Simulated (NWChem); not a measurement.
Two isomers of C5H8, each optimised at PBE0/def2-SVP with NWChem. Flexible species stand in one conformer each, which need not be the lowest. For one or both, no frequency run checked for a minimum.

A: C[C@@H]1C=CC1
B: C=C=C(C)C

Which is lower in energy, by how much, and how do their other properties compare?

A is lower by 3.5 kcal/mol in electronic energy.
```csv
,A,B
highest occupied level (eV),-7.09,-6.80
orbital gap (eV),7.66,7.55
dipole (D),0.20,0.63
```
